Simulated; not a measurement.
# Au started in the widest void in zincblende AlP, 65 atoms, charge +1, part 2 of 2

PAW. Earlier steps stand in the parts before.

### 5 HSE06 single point

Input file in.yaml:

```yaml
crystal:
  lattice:
    - [10.940000, 0.000000, 0.000000]
    - [0.000000, 10.940000, 0.000000]
    - [0.000000, 0.000000, 10.940000]
  atoms:
    - { symbol: Al, position: [0.001100, 0.997434, 0.996940] }
    - { symbol: Al, position: [0.999447, 0.998856, 0.497270] }
    - { symbol: Al, position: [0.999340, 0.497954, 0.998368] }
    - { symbol: Al, position: [0.000477, 0.496251, 0.495527] }
    - { symbol: Al, position: [0.500473, 0.997929, 0.997271] }
    - { symbol: Al, position: [0.502573, 0.999003, 0.496009] }
    - { symbol: Al, position: [0.502544, 0.496779, 0.998322] }
    - { symbol: Al, position: [0.513257, 0.487389, 0.487339] }
    - { symbol: Al, position: [0.251922, 0.245236, 0.998683] }
    - { symbol: Al, position: [0.249806, 0.246484, 0.495321] }
    - { symbol: Al, position: [0.250593, 0.748590, 0.998349] }
    - { symbol: Al, position: [0.242196, 0.759163, 0.487642] }
    - { symbol: Al, position: [0.751488, 0.247130, 0.996997] }
    - { symbol: Al, position: [0.753164, 0.245227, 0.497357] }
    - { symbol: Al, position: [0.751968, 0.746372, 0.997465] }
    - { symbol: Al, position: [0.752805, 0.748530, 0.496087] }
    - { symbol: Al, position: [0.251800, 0.998898, 0.244940] }
    - { symbol: Al, position: [0.250518, 0.998990, 0.748069] }
    - { symbol: Al, position: [0.250028, 0.496304, 0.246000] }
    - { symbol: Al, position: [0.241642, 0.487719, 0.758958] }
    - { symbol: Al, position: [0.751450, 0.997399, 0.246586] }
    - { symbol: Al, position: [0.751779, 0.997969, 0.745946] }
    - { symbol: Al, position: [0.752891, 0.498015, 0.244821] }
    - { symbol: Al, position: [0.752808, 0.496817, 0.748047] }
    - { symbol: Al, position: [0.001392, 0.247460, 0.246897] }
    - { symbol: Al, position: [0.998012, 0.244204, 0.744796] }
    - { symbol: Al, position: [0.998204, 0.745289, 0.243687] }
    - { symbol: Al, position: [0.001068, 0.749705, 0.749072] }
    - { symbol: Al, position: [0.499369, 0.244217, 0.243536] }
    - { symbol: Al, position: [0.503751, 0.247277, 0.749267] }
    - { symbol: Al, position: [0.503563, 0.749645, 0.246634] }
    - { symbol: Al, position: [0.506040, 0.752151, 0.751455] }
    - { symbol: P, position: [0.125693, 0.122406, 0.122082] }
    - { symbol: P, position: [0.126297, 0.122161, 0.621479] }
    - { symbol: P, position: [0.126335, 0.622040, 0.121486] }
    - { symbol: P, position: [0.122795, 0.622783, 0.622534] }
    - { symbol: P, position: [0.626816, 0.121460, 0.120944] }
    - { symbol: P, position: [0.626518, 0.123060, 0.622238] }
    - { symbol: P, position: [0.626517, 0.622890, 0.122429] }
    - { symbol: P, position: [0.629564, 0.621905, 0.621303] }
    - { symbol: P, position: [0.375952, 0.372568, 0.121600] }
    - { symbol: P, position: [0.376775, 0.368765, 0.622283] }
    - { symbol: P, position: [0.376760, 0.872681, 0.122374] }
    - { symbol: P, position: [0.376028, 0.875925, 0.621516] }
    - { symbol: P, position: [0.876479, 0.371905, 0.121982] }
    - { symbol: P, position: [0.876060, 0.372558, 0.621446] }
    - { symbol: P, position: [0.875544, 0.872778, 0.121019] }
    - { symbol: P, position: [0.876823, 0.872683, 0.622241] }
    - { symbol: P, position: [0.375995, 0.122193, 0.371799] }
    - { symbol: P, position: [0.376745, 0.123036, 0.872029] }
    - { symbol: P, position: [0.377053, 0.622716, 0.368396] }
    - { symbol: P, position: [0.375853, 0.621992, 0.875113] }
    - { symbol: P, position: [0.876594, 0.122373, 0.371177] }
    - { symbol: P, position: [0.875454, 0.121488, 0.872310] }
    - { symbol: P, position: [0.876024, 0.622051, 0.371837] }
    - { symbol: P, position: [0.876947, 0.622878, 0.872033] }
    - { symbol: P, position: [0.126278, 0.372592, 0.371771] }
    - { symbol: P, position: [0.118980, 0.364768, 0.877276] }
    - { symbol: P, position: [0.119182, 0.877336, 0.364641] }
    - { symbol: P, position: [0.127161, 0.873404, 0.872824] }
    - { symbol: P, position: [0.631827, 0.364836, 0.364447] }
    - { symbol: P, position: [0.627476, 0.373347, 0.872976] }
    - { symbol: P, position: [0.627322, 0.873395, 0.372666] }
    - { symbol: P, position: [0.629165, 0.874996, 0.874628] }
    - { symbol: Au, position: [0.366984, 0.612536, 0.612658] }
  symmetry: { detect: false }
kpoints:
  mp_grid: { grid: [1, 1, 1], shift: [0.25, 0.25, 0.25] }
hamiltonian:
  xc: hse06
total_charge: 1
scf:
  occupations: { method: fermi_dirac, width: 0.01 }
output:
  forces: true
  eigenvalues: true
  populations: true
  charged_corrections: { epsilon: 9.8 }
  eigenstates: { kpoints: [[0.25, 0.25, 0.25]], e_range: [-6.0, 6.0], localisation: true }
```

The run is started by

```
$ dft run in.yaml --threads 8 --pin off --max-ram 118750MiB --runs-dir r --events-out ev --progress --plain --backend cuda --devices 0, --max-vram 170GiB
```

The log of this run was not kept. Its report gave:

| item | value |
| --- | --- |
| plane waves | 25677 |
| k points | 1 |
| bands | 202 |
| electrons | 274 |
| SCF iterations | 19 |
| outer exchange loops | 2 |
| free energy (eV) | -54609.9964 |
| E at zero smearing (eV) | -54609.9964 |
| Fermi energy (eV) | 5.885 |
| largest force (eV/Å) | 0.088 on atom 42 |
| monopole term (eV) | 0.191 |

Wall time 12 s (1 × NVIDIA GB200 with 8 threads of Arm Neoverse-V2, shared host); peak host memory 3.4 GiB.

Spacing of the frontier levels at the single k point (¼, ¼, ¼): 2.13 eV (4.814 to 6.949 eV).

Frontier states and how far they spread:

| level (eV) | spin | filling | atoms sharing it | main element | its share | largest atom |
| --- | --- | --- | --- | --- | --- | --- |
| -0.48 | both | 2.00 | 45.2 | P | 0.73 | – |
| -0.22 | both | 2.00 | 43.5 | P | 0.72 | – |
| -0.22 | both | 2.00 | 43.5 | P | 0.72 | – |
| 0.00 | both | 2.00 | 24.7 | P | 0.66 | Au65 (0.10) |
| 0.00 | both | 2.00 | 24.7 | P | 0.65 | Au65 (0.10) |
| 2.13 | both | 0.00 | 22.9 | Al | 0.43 | Au65 (0.16) |

### 6 Summary of results

This closing draws on all 2 parts.

| level | time | top filled to lowest empty (eV) |
| --- | --- | --- |
| PBEsol, relaxation | 10 s (GPU) | 1.82 |
| HSE06 | 12 s (GPU) | 2.69 |
| HSE06, at the band's top | 12 s (GPU) | 2.13 |

```
                   quantity                              value
                 relaxation  19 recorded steps, 1.95 eV gained
              largest shift                      2.30 Å (Au65)
barrier forwards, backwards                      0.42, 0.42 eV
                       jump                       Au by 3.83 Å
            band iterations                                 13
    top less start by HSE06                            0.42 eV
```

The relaxation lowers the energy by 1.95 eV; the largest shift is 2.30 Å (Au65). The PBEsol barrier is 0.42 eV forwards and 0.42 eV back, about 16 times kT at 300 K, without charge corrections. The cell's size and k points aren't converged for it. The top is a first-order saddle. On the same two geometries HSE06 gives 0.42 eV. At the same k points, PBEsol gives a spacing 0.87 eV smaller than the 2.69 eV of HSE06. In a defect cell this spacing can involve defect levels, so it need not be the gap. No spin–orbit coupling is included; with elements this heavy it would shift the edges.
